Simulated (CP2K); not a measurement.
# CH6Sn (SMILES [CH3][SnH3]) at GFN1-xTB

Aim: the vertical ionisation energy of CH6Sn at GFN1-xTB, from 2 runs. 

The results are computed with CP2K 2026.2.

2 further runs of the same task are left out: 1 that didn't finish, 1 set aside as unsound or not needed.

### Step 1. The molecule

The species is CH6Sn (8 atoms), meant as a singlet with charge 0. As SMILES, `[CH3][SnH3]`. Geometry: relaxed at PBE0-D4/def2-TZVP.

Bond lengths: C1–Sn2 2.140 Å, C1–H3 1.090 Å, C1–H4 1.090 Å, C1–H5 1.090 Å, Sn2–H6 1.709 Å, Sn2–H7 1.709 Å, Sn2–H8 1.709 Å. Some angles: C1–Sn2–H6 110.1°, C1–Sn2–H7 110.1°, C1–Sn2–H8 110.1°, Sn2–C1–H3 110.0°, Sn2–C1–H4 110.0°, Sn2–C1–H5 110.0°, H6–Sn2–H7 108.8°, H6–Sn2–H8 108.8°, H7–Sn2–H8 108.8°, H3–C1–H4 109.0°.

### Step 2. The energy at GFN1-xTB

calc.inp

```
&GLOBAL
  PROJECT calc
  RUN_TYPE ENERGY
  PRINT_LEVEL MEDIUM
&END GLOBAL

&FORCE_EVAL
  METHOD QS
  &DFT
    &QS
      METHOD XTB
      EPS_DEFAULT 1.0E-10
      &XTB
        GFN_TYPE 1
        CHECK_ATOMIC_CHARGES F
      &END XTB
    &END QS
    ! cluster boundary conditions
    &POISSON
      PERIODIC NONE
      POISSON_SOLVER ANALYTIC
    &END POISSON
    &SCF
      SCF_GUESS ATOMIC
      EPS_SCF 1.0E-06
      MAX_SCF 100
      ADDED_MOS 4
      &DIAGONALIZATION
        ALGORITHM STANDARD
      &END DIAGONALIZATION
      &MIXING
        METHOD DIRECT_P_MIXING
        ALPHA 0.4
      &END MIXING
      &SMEAR ON
        METHOD FERMI_DIRAC
        ELECTRONIC_TEMPERATURE [K] 300
      &END SMEAR
    &END SCF
    ! extra output
    &PRINT
      &MOMENTS
        PERIODIC F
        REFERENCE COM
        MAX_MOMENT 1
      &END MOMENTS
      &MO ON
        ENERGIES T
        OCCUPATION_NUMBERS T
        NDIGITS 6
        &EACH
          QS_SCF 0
        &END EACH
        ADD_LAST NUMERIC
      &END MO
      &HIRSHFELD OFF
      &END HIRSHFELD
    &END PRINT
  &END DFT
  ! atoms, cell and kinds
  &SUBSYS
    &CELL
      ABC 11.8 11 10.9
      PERIODIC NONE
    &END CELL
    &COORD
      C      1.094500     0.367400    -0.110600
      Sn    -0.919400    -0.329100     0.082100
      H      1.300500     0.627700    -1.148800
      H      1.789300    -0.411200     0.204000
      H      1.244600     1.249200     0.512300
      H     -2.012000     0.886800    -0.417500
      H     -1.156700    -1.716400    -0.887800
      H     -1.248700    -0.731500     1.710400
    &END COORD
    &TOPOLOGY
      &CENTER_COORDINATES
      &END CENTER_COORDINATES
    &END TOPOLOGY
  &END SUBSYS
&END FORCE_EVAL
```

Command:

```console
$ OMP_NUM_THREADS=1 cp2k.psmp -i calc.inp -o calc.out
```

Output, shortened:

```text
CP2K| version string:                                       CP2K version 2026.2
[...]
 GLOBAL| Method name                                                        CP2K
[...]
 GLOBAL| Run type                                                         ENERGY
[...]
                             - Atoms:                                          8
[...]
                             - Spherical basis functions:                     25
[...]
 Number of electrons:                                                         14
[...]
     1 P_Mix/Diag. 0.40E+00    0.0     0.07427721        -7.8125157723 -7.81E+00
[...]
     8 DIIS/Diag.  0.62E-07    0.0     0.00000006        -7.8134841702 -4.55E-11
  *** SCF run converged in     8 steps ***
[...]
  Fermi energy:                                                -0.22108198289345
[...]
 TB_DIPOLE| Moment [Debye]         -0.21305910      -0.07378699       0.02031861
 TB_DIPOLE| Derivative [a.u.]       0.00000000       0.00000000       0.00000000
[...]
 ENERGY| Total FORCE_EVAL ( QS ) energy [hartree]             -7.813484170184078
[...]
```

Run time: 0.34 s. Hardware: 1 thread of Arm Neoverse V1, shared host.

### Step 3. The doublet cation

job.inp

```
&GLOBAL
  PROJECT job
  RUN_TYPE ENERGY
  PRINT_LEVEL MEDIUM
&END GLOBAL

&FORCE_EVAL
  METHOD QS
  &DFT
    CHARGE 1
    MULTIPLICITY 2
    SPIN_POLARIZED T
    &QS
      METHOD XTB
      EPS_DEFAULT 1.0E-10
      &XTB
        GFN_TYPE 1
        CHECK_ATOMIC_CHARGES F
      &END XTB
    &END QS
    # cluster boundary conditions
    &POISSON
      PERIODIC NONE
      POISSON_SOLVER ANALYTIC
    &END POISSON
    &SCF
      SCF_GUESS ATOMIC
      EPS_SCF 1.0E-06
      MAX_SCF 100
      ADDED_MOS 4
      &DIAGONALIZATION
        ALGORITHM STANDARD
      &END DIAGONALIZATION
      &MIXING
        METHOD DIRECT_P_MIXING
        ALPHA 0.4
      &END MIXING
      &SMEAR ON
        METHOD FERMI_DIRAC
        ELECTRONIC_TEMPERATURE [K] 300
        FIXED_MAGNETIC_MOMENT 1.0
      &END SMEAR
    &END SCF
    &PRINT
      &MOMENTS
        PERIODIC F
        REFERENCE COM
        MAX_MOMENT 1
      &END MOMENTS
      &MO ON
        ENERGIES T
        OCCUPATION_NUMBERS T
        NDIGITS 6
        &EACH
          QS_SCF 0
        &END EACH
        ADD_LAST NUMERIC
      &END MO
      &HIRSHFELD OFF
      &END HIRSHFELD
    &END PRINT
  &END DFT
  # atoms, cell and kinds
  &SUBSYS
    &CELL
      ABC [angstrom] 11.8 11 10.9
      PERIODIC NONE
    &END CELL
    &COORD
      C      1.094500     0.367400    -0.110600
      Sn    -0.919400    -0.329100     0.082100
      H      1.300500     0.627700    -1.148800
      H      1.789300    -0.411200     0.204000
      H      1.244600     1.249200     0.512300
      H     -2.012000     0.886800    -0.417500
      H     -1.156700    -1.716400    -0.887800
      H     -1.248700    -0.731500     1.710400
    &END COORD
    &TOPOLOGY
      &CENTER_COORDINATES
      &END CENTER_COORDINATES
    &END TOPOLOGY
  &END SUBSYS
&END FORCE_EVAL
```

Command:

```console
$ OMP_NUM_THREADS=1 cp2k.psmp -i job.inp -o job.out
```

Output, shortened:

```text
CP2K| version string:                                       CP2K version 2026.2
[...]
 GLOBAL| Method name                                                        CP2K
[...]
 GLOBAL| Run type                                                         ENERGY
[...]
                             - Atoms:                                          8
[...]
                             - Spherical basis functions:                     25
[...]
 Number of electrons:                                                          7
[...]
     1 P_Mix/Diag. 0.40E+00    0.0     0.46747120        -7.2347964333 -7.23E+00
[...]
    71 DIIS/Diag.  0.20E-06    0.0     0.00000059        -7.2494653912 -8.11E-12
  *** SCF run converged in    71 steps ***
[...]
  Fermi energy:                                                -0.57282864000124
[...]
 TB_DIPOLE| Moment [Debye]          2.21751104       0.76702405      -0.21212669
 TB_DIPOLE| Derivative [a.u.]       0.00000000       0.00000000       0.00000000
[...]
 ENERGY| Total FORCE_EVAL ( QS ) energy [hartree]             -7.249465391175264
[...]
```

Wall time 0.5 s (1 thread of Arm Neoverse V1, shared host).

### Step 4. Results

At GFN1-xTB:

| quantity | value |
| --- | --- |
| singlet CH6Sn: total energy | -7.81348 Eh |
| singlet CH6Sn: dipole moment (from atomic charges alone) | 0.23 D |
| singlet CH6Sn: HOMO energy | -12.03 eV |
| singlet CH6Sn: LUMO energy | -5.10 eV |
| singlet CH6Sn: HOMO–LUMO gap | 6.93 eV |
| singlet CH6Sn: dispersion energy | -4.56 kJ/mol |
| doublet cation: total energy | -7.24947 Eh |
| doublet cation: HOMO energy (highest over α and β) | -18.63 eV |
| doublet cation: LUMO energy (lowest over α and β) | -18.63 eV |
| doublet cation: dispersion energy | -4.56 kJ/mol |
| vertical ionisation energy (to the doublet cation) | 15.348 eV |

What this shows: Removing an electron at fixed nuclei costs 15.35 eV (354 kcal/mol). No empirical shift is applied, and without it xTB methods put this difference several eV too high. The dipole (singlet CH6Sn) comes from point charges on the atoms alone, without atomic dipoles, so it is partial.
